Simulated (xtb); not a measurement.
**[C2H12PSi2]+ (SMILES [SiH3]CC[SiH2][PH3+]): GFN0-xTB**

What is the vertical singlet–triplet gap of [C2H12PSi2]+ at GFN0-xTB? 

The results are computed with xtb 6.7.1.

5 further runs of the same task are left out: 5 set aside as unsound or not needed.

**1. Starting point**

The species is [C2H12PSi2]+ (17 atoms), meant as a singlet with charge +1. As SMILES, `[SiH3]CC[SiH2][PH3+]`. The shape is that of a GFN2-xTB optimisation. This is one conformer, not always the lowest.

Bond lengths: Si1–C2 1.920 Å, C2–C3 1.535 Å, C3–Si4 1.898 Å, Si4–P5 2.370 Å, Si1–H6 1.457 Å, Si1–H7 1.480 Å, Si1–H8 1.456 Å, C2–H9 1.090 Å, C2–H10 1.098 Å, C3–H11 1.092 Å, C3–H12 1.097 Å, Si4–H13 1.462 Å, Si4–H14 1.465 Å, P5–H15 1.377 Å, P5–H16 1.379 Å, P5–H17 1.375 Å. Some angles: Si1–C2–C3 115.1°, C2–C3–Si4 115.3°, C3–Si4–P5 101.7°, Si1–C2–H9 108.4°, Si1–C2–H10 110.3°, C3–C2–H9 107.9°, C3–C2–H10 109.2°, C2–Si1–H6 107.9°, C2–Si1–H7 104.6°, C2–Si1–H8 108.0°.

**2. Energy and gradient at GFN0-xTB**

The input, mol.xyz:

```xyz
17
start
Si     0.496870     1.315830    -1.743200
C      1.241350     0.583360    -0.132650
C      1.165830    -0.945020    -0.016240
Si    -0.578570    -1.654300     0.221330
P     -1.621990     0.055120     1.487710
H      1.138930     0.657880    -2.874190
H     -0.938720     0.961600    -1.684930
H      0.676150     2.760110    -1.705600
H      2.291560     0.871450    -0.077250
H      0.764810     1.035760     0.746910
H      1.619840    -1.390070    -0.904400
H      1.784870    -1.271060     0.828410
H     -1.506900    -1.704730    -0.907290
H     -0.715710    -2.756460     1.176980
H     -1.052960     0.437430     2.682230
H     -2.883710    -0.249310     1.954990
H     -1.881640     1.292400     0.947170
```

The run is started by

```console
$ xtb mol.xyz --json --chrg 1 --grad --gfn 0 | tee mol.out
```

Output, shortened:

```text
* xtb version 6.7.1
[...]
          :  # basis functions                  62          :
[...]
          :  # electrons                        32          :
[...]
 Zeroth order Hamiltonian       ...        0 min,  0.001 sec ( 11.905%)
[...]
         ::                     SUMMARY                     ::
         :::::::::::::::::::::::::::::::::::::::::::::::::::::
         :: total energy             -15.347690884539 Eh    ::
         :: gradient norm              0.033745024770 Eh/a0 ::
         :: HOMO-LUMO gap              4.323178958399 eV    ::
         ::.................................................::
         :: H0 energy                -16.792068796937 Eh    ::
         :: repulsion energy           0.205482465096 Eh    ::
         :: electrostat energy         1.244101869191 Eh    ::
         :: -> Gsolv                   0.000000000000 Eh    ::
         ::    -> Gsasa                0.000000000000 Eh    ::
         ::    -> Gshift               0.000000000000 Eh    ::
         :: dispersion energy         -0.005206421889 Eh    ::
         :: short-range corr.          0.000000000000 Eh    ::
         :: add. restraining           0.000000000000 Eh    ::
         :: total charge               1.000000000000 e     ::
         :::::::::::::::::::::::::::::::::::::::::::::::::::::
[...]
        16        2.0000           -0.4264983             -11.6056 (HOMO)
        17                         -0.2676244              -7.2824 (LUMO)
[...]
     #   Z          covCN         q      C6AA      α(0)
     1  14          3.633     0.503   137.688    21.724
     2   6          3.703    -0.379    32.227     8.211
     3   6          3.705    -0.395    32.695     8.269
     4  14          3.626     0.460   139.235    21.850
     5  15          3.838     0.133   157.975    22.521
     6   1          0.920    -0.020     3.441     2.901
     7   1          0.913    -0.050     4.107     3.170
     8   1          0.920    -0.019     3.406     2.886
     9   1          0.925     0.196     1.120     1.655
    10   1          0.924     0.150     1.389     1.843
    11   1          0.924     0.186     1.175     1.695
    12   1          0.924     0.191     1.148     1.676
    13   1          0.919    -0.039     3.842     3.066
    14   1          0.918    -0.027     3.567     2.954
[...]
     #   Z sym  total        # sym  WBO       # sym  WBO       # sym  WBO
 ---------------------------------------------------------------------------
     1  14      3.732 --     2      0.942     8      0.894     6      0.894
                             7      0.880
     2   6      3.887 --     3      0.999     9      0.948    10      0.943
                             1      0.942
     3   6      3.914 --     2      0.999    12      0.946     4      0.946
                            11      0.946
     4  14      3.609 --     3      0.946    14      0.873    13      0.872
                             5      0.705
     5  15      3.649 --    15      0.954    17      0.954    16      0.953
                             4      0.705
     6   1      0.912 --     1      0.894
     7   1      0.904 --     1      0.880
     8   1      0.912 --     1      0.894
[...]
          | TOTAL ENERGY              -15.347690884539 Eh   |
          | GRADIENT NORM               0.033745024770 Eh/α |
          | HOMO-LUMO GAP               4.323178958399 eV   |
           -------------------------------------------------
[...]
```

Standard error:

```text
normal termination of xtb
```

Run time: 0.04 s. Hardware: 1 thread of Arm Neoverse N1, shared host.

**3. The triplet, same level**

The input, geom.xyz:

```xyz
17
start
Si     0.496870     1.315830    -1.743200
C      1.241350     0.583360    -0.132650
C      1.165830    -0.945020    -0.016240
Si    -0.578570    -1.654300     0.221330
P     -1.621990     0.055120     1.487710
H      1.138930     0.657880    -2.874190
H     -0.938720     0.961600    -1.684930
H      0.676150     2.760110    -1.705600
H      2.291560     0.871450    -0.077250
H      0.764810     1.035760     0.746910
H      1.619840    -1.390070    -0.904400
H      1.784870    -1.271060     0.828410
H     -1.506900    -1.704730    -0.907290
H     -0.715710    -2.756460     1.176980
H     -1.052960     0.437430     2.682230
H     -2.883710    -0.249310     1.954990
H     -1.881640     1.292400     0.947170
```

The run is started by

```console
$ xtb geom.xyz --chrg 1 -u 2 --grad --gfn 0 | tee geom.out
```

Output, shortened:

```text
* xtb version 6.7.1
[...]
          :  # basis functions                  62          :
[...]
          :  # electrons                        32          :
[...]
 Zeroth order Hamiltonian       ...        0 min,  0.001 sec ( 12.225%)
[...]
         ::                     SUMMARY                     ::
         :::::::::::::::::::::::::::::::::::::::::::::::::::::
         :: total energy             -15.188837806362 Eh    ::
         :: gradient norm              0.071955807936 Eh/a0 ::
         :: HOMO-LUMO gap              0.903692240008 eV    ::
         ::.................................................::
         :: H0 energy                -16.633215718760 Eh    ::
         :: repulsion energy           0.205482465096 Eh    ::
         :: electrostat energy         1.244101869191 Eh    ::
         :: -> Gsolv                   0.000000000000 Eh    ::
         ::    -> Gsasa                0.000000000000 Eh    ::
         ::    -> Gshift               0.000000000000 Eh    ::
         :: dispersion energy         -0.005206421889 Eh    ::
         :: short-range corr.          0.000000000000 Eh    ::
         :: add. restraining           0.000000000000 Eh    ::
         :: total charge               1.000000000000 e     ::
         :::::::::::::::::::::::::::::::::::::::::::::::::::::
[...]
        17        1.0000           -0.2676244              -7.2824 (HOMO)
        18                         -0.2344143              -6.3787 (LUMO)
[...]
          | TOTAL ENERGY              -15.188837806362 Eh   |
          | GRADIENT NORM               0.071955807936 Eh/α |
          | HOMO-LUMO GAP               0.903692240008 eV   |
           -------------------------------------------------
[...]
```

Standard error:

```text
normal termination of xtb
```

Wall time 0.038 s (1 thread of Arm Neoverse N1, shared host).

**4. Results**

At GFN0-xTB:

| quantity | value |
| --- | --- |
| singlet: total energy | -15.34769 Eh |
| singlet: HOMO energy | -11.61 eV |
| singlet: LUMO energy | -7.28 eV |
| singlet: HOMO–LUMO gap | 4.32 eV |
| singlet: dispersion energy | -13.67 kJ/mol |
| singlet: largest force on an atom | 1.065 eV/Å |
| singlet: mean polarisability (D4 model) | 111.8 bohr³ |
| triplet: total energy | -15.18884 Eh |
| triplet: HOMO energy (partly filled) | -7.28 eV |
| triplet: LUMO energy | -6.38 eV |
| triplet: dispersion energy | -13.67 kJ/mol |
| triplet: largest force on an atom | 2.560 eV/Å |
| triplet: mean polarisability (D4 model) | 111.8 bohr³ |
| vertical energy of the triplet above the singlet | 4.323 eV |

What this shows: The method runs without spin polarisation, so open shells lack the exchange term that lowers high spin: such gaps come out too high and can have the wrong sign. The largest force (singlet) is 1.06 eV/Å: the shape isn't a stationary point for this species at this level. At this shape the triplet lies 4.32 eV (417 kJ/mol) above the singlet.
